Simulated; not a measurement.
# Sm2B2Rh: one candidate of a structure search, part 2 of 2

The task: take a trial cell of Sm2B2Rh to zero force and stress.

DFT PBE, scalar-relativistic, plane waves, PAW; 4f electrons in the core of a trivalent norm-conserving potential. The steps go on from the part before.

### Step 4. Spin check on a coarse mesh

Contents of input.yaml:

```yaml
crystal:
  lattice:
    - [3.6565077096, 0.0, 0.0]
    - [-1.8282538548, 3.1666285656, 0.0]
    - [0.0, 0.0, 8.8817249576]
  atoms:
    - { symbol: Sm, position: [0.0, 0.0, 0.8141278277] }
    - { symbol: Sm, position: [0.0, 0.0, 0.1858721723] }
    - { symbol: B, position: [0.3333333333, 0.6666666667, 0.5] }
    - { symbol: B, position: [0.6666666667, 0.3333333333, 0.5] }
    - { symbol: Rh, position: [0.0, 0.0, 0.5], spin: 1.0 }
basis:
  ecutwfc: 690
kpoints:
  mp_grid: { grid: [6, 6, 2] }
hamiltonian:
  xc: pbe
  pseudopotentials:
    kind: paw
    paw: { Sm: "pseudopotentials/pbe/nc/lanthanide_3plus/Sm.nc.paw" }
scf:
  occupations: { method: gaussian, width: 0.1 }
  lower_state_search: "off"
output:
  forces: true
  stress: true
  eigenvalues: true
  populations: true
magnetization:
  spin_polarized: true
```

On the command line:

```sh
> dft run input.yaml --threads 1 --pin off --max-ram 2560MiB --backend cpu --events-out ev --progress --plain --runs-dir out
```

Standard output, shortened:

```text
[...]
SCF converged after 17 iterations
Magnetization: -0.0000 μB (22.5000 up, 22.5000 down)
Absolute magnetization: 0.0000 μB (∫|ρ↑−ρ↓|, with the PAW one-centre terms)
Spin contamination: 0.0000 ħ² per cell (⟨S²⟩ above its minimum at these occupations)
Per-site moments (μB) at R_I (Å): [(-3.2726023287339415e-6, 1.150873748953402), (-3.27260232871213e-6, 1.150873748953402), (3.7478302349699276e-8, 0.870822855546497), (3.747830234391058e-8, 0.870822855546497), (7.501070133011923e-7, 0.8708228555464972)]
Free energy (F): -8894.100242 eV
[...]
E sigma→0 (E₀):  -8894.091750 eV
Entropy (-TS):   -0.016984 eV (-3.397 meV/atom)
Fermi energy:    11.294667 eV
[...]
--- Forces (eV/Å), atoms counted from 1 ---
  atom   1  Sm    -0.00000000     0.00000000     0.00766897
  atom   2  Sm     0.00000000     0.00000000    -0.00766897
  atom   3  B      0.00000000     0.00000000     0.00000000
  atom   4  B      0.00000000    -0.00000000     0.00000000
  atom   5  Rh    -0.00000000     0.00000000     0.00000000
[...]
--- Stress (GPa, compression-positive) ---
       -0.150120      -0.000000       0.000000
        0.000000      -0.150120       0.000000
        0.000000       0.000000       0.101106
  P = ⅓ Tr σ = -0.0664 GPa (-0.664 kbar)
--- Band table (eV; the first three rows and the last of 28) ---
[...]
--- Löwdin populations: 5 sites ---
  site symbol       q [e]    m [muB]
     0     Sm     10.7963    -0.0000
     1     Sm     10.7963    -0.0000
     2      B      3.3573     0.0000
     3      B      3.3573     0.0000
     4     Rh     16.5578     0.0000
  spilling = 0.002998 (of n_electrons = 45.000000)
```

It took 38 s on 1 thread of Intel Xeon at 2.50GHz (Skylake/Cascade Lake), shared host; peak memory 0.53 GiB.

Site by site:

```
atom  Löwdin electrons
 Sm1             10.80
 Sm2             10.80
  B3              3.36
  B4              3.36
 Rh5             16.56
```

The same cell is solved with trial moments on Rh. The largest site moment that stays is 0.00 μB and the cell's total 0.00 μB. The workflow keeps spin only above 0.25 μB on a site, so the next run goes without spin.

### Step 5. Final relaxation

The end of the coarse run is made exact in the group found at a tolerance of 0.06 Å and reduced to its primitive cell.

input.yaml, as its differences from that of step 4:

```diff
@@ -10,3 +10,3 @@
     - { symbol: B, position: [0.6666666667, 0.3333333333, 0.5] }
-    - { symbol: Rh, position: [0.0, 0.0, 0.5], spin: 1.0 }
+    - { symbol: Rh, position: [0.0, 0.0, 0.5] }
 basis:
@@ -14,3 +14,3 @@
 kpoints:
-  mp_grid: { grid: [6, 6, 2] }
+  mp_grid: { grid: [12, 12, 4] }
 hamiltonian:
@@ -22,3 +22,2 @@
   occupations: { method: gaussian, width: 0.1 }
-  lower_state_search: "off"
 output:
@@ -27,4 +26,6 @@
   eigenvalues: true
-  populations: true
-magnetization:
-  spin_polarized: true
+relax:
+  adjacent_minimum: "off"
+  f_tol: 0.01
+  max_steps: 80
+  cell: { stress_tol: 0.05 }
```

On the command line:

```sh
> dft run input.yaml --threads 1 --pin off --max-ram 2560MiB --backend cpu --events-out ev --progress --plain --runs-dir out
```

Standard output, shortened:

```text
Warning: RAYON_NUM_THREADS=1 ignored (pool sized by the plan → 1); use --threads N
Sm: read from a norm-conserving record beside PAW files; such a site has no one-centre terms, and under a hybrid no exact exchange with its core (scaled_semilocal), whatever hamiltonian.pseudopotentials.frozen_core_exchange says
[...]
[... 5 set-up lines as earlier in the session ...]
[...]
Crystal: 5 atoms, lattice volume = 102.840 Å³
Basis set: ecut = 690 eV, 4233 PW (Γ), exchange–correlation on 64×64×160 points (8 copies of the dense FFT grid, shifted against one another)
[...]
        0.021836      -0.000000       0.000000
        0.000000       0.021836      -0.000000
        0.000000      -0.000000       0.017163
  P = ⅓ Tr σ = 0.0203 GPa (0.203 kbar)
--- Band table (eV; the first three rows and the last of 57) ---
[... band rows left out ...]
[...]
--- Relaxed structure (3 steps of the walk, 3 accepted, 1 SCFs on fresh bases) ---
  F+E_penalty+E_count = -8894.06424848 eV   max|allowed force component| = 2.325e-3 eV/Å   (the final SCF, on the basis selected at the relaxed cell)
  cell:  # Å, volume = 102.1773 Å³
    - [3.6528341580897083, 0.0, 0.0]
    - [-1.8264170790448542, 3.1634471767172294, 0.0]
    - [0.0, 0.0, 8.842275485422386]
  atoms:
    - { symbol: Sm, position: [1.009890031697888e-35, -3.598491350704729e-35, 0.815716664413674] }
    - { symbol: Sm, position: [6.109701282103667e-35, 4.561467909344024e-36, 0.18428333558632598] }
    - { symbol: B, position: [0.33333333333333326, 0.6666666666666666, 0.5] }
    - { symbol: B, position: [0.6666666666666667, 0.33333333333333326, 0.5] }
    - { symbol: Rh, position: [-1.5375780101227216e-35, 9.629765586392939e-36, 0.5] }
```

Wall time 3.1 min (1 thread of Intel Xeon at 2.50GHz (Skylake/Cascade Lake), shared host); peak memory 0.61 GiB.

Step by step:

| step | energy from step 1 (eV/cell) | largest force component (eV/Å) | pressure (GPa) | volume (Å³) |
| --- | --- | --- | --- | --- |
| 1 | 0.0000 | 0.0534 | -0.24 | 102.84 |
| 2 | -0.0013 | 0.0008 | -0.08 | 102.29 |
| 3 | -0.0013 | 0.0024 | 0.02 | 102.18 |
| 4 | -0.0013 | 0.0023 | 0.02 | 102.18 |

Step 1 is the start. Step 4 repeats the geometry before it on a plane-wave basis chosen anew for that cell, so its energy need not be comparable with the rows above.

|  | before | after | change |
| --- | --- | --- | --- |
| a (Å) | 3.657 | 3.653 | -0.1 % |
| b (Å) | 3.657 | 3.653 | -0.1 % |
| c (Å) | 8.882 | 8.842 | -0.4 % |
| volume (Å³/atom) | 20.57 | 20.44 | -0.6 % |
| shortest distance (Å) | 2.111 | 2.109 | -0.1 % |
| space group (0.01 Å) | P6/mmm | P6/mmm | same |

Forces and stress were held to the start's 24 operations: a distortion of lower symmetry was not tested.

### Step 6. Summary of results

This closing draws on all 2 parts. Changes of volume or cell count from the first structure of part 1.

```
                              quantity                                                                       value
symmetry at the end (tolerance 0.05 Å)                                                space group P6/mmm (No. 191)
                     conventional cell  a = 3.653 Å, b = 3.653 Å, c = 8.842 Å, α = 90.00°, β = 90.00°, γ = 120.00°
                                volume                                                               20.44 Å³/atom
              energy over the elements                                                               +0.22 eV/atom
                       gap on the mesh                                                                none (metal)
```

The space group P6/mmm (No. 191) is kept, and the volume per atom grows by 18.2 % from the first guess. With a positive formation energy it can't be a ground state. No finished test with a distortion of lower symmetry is shown, so the end may be a saddle point. Spin-orbit coupling is left out for Sm. The lanthanide's 4f electrons sit in the core of its potential, so it is trivalent by construction and shows no f bands or moments. Other magnetic orders were not searched.

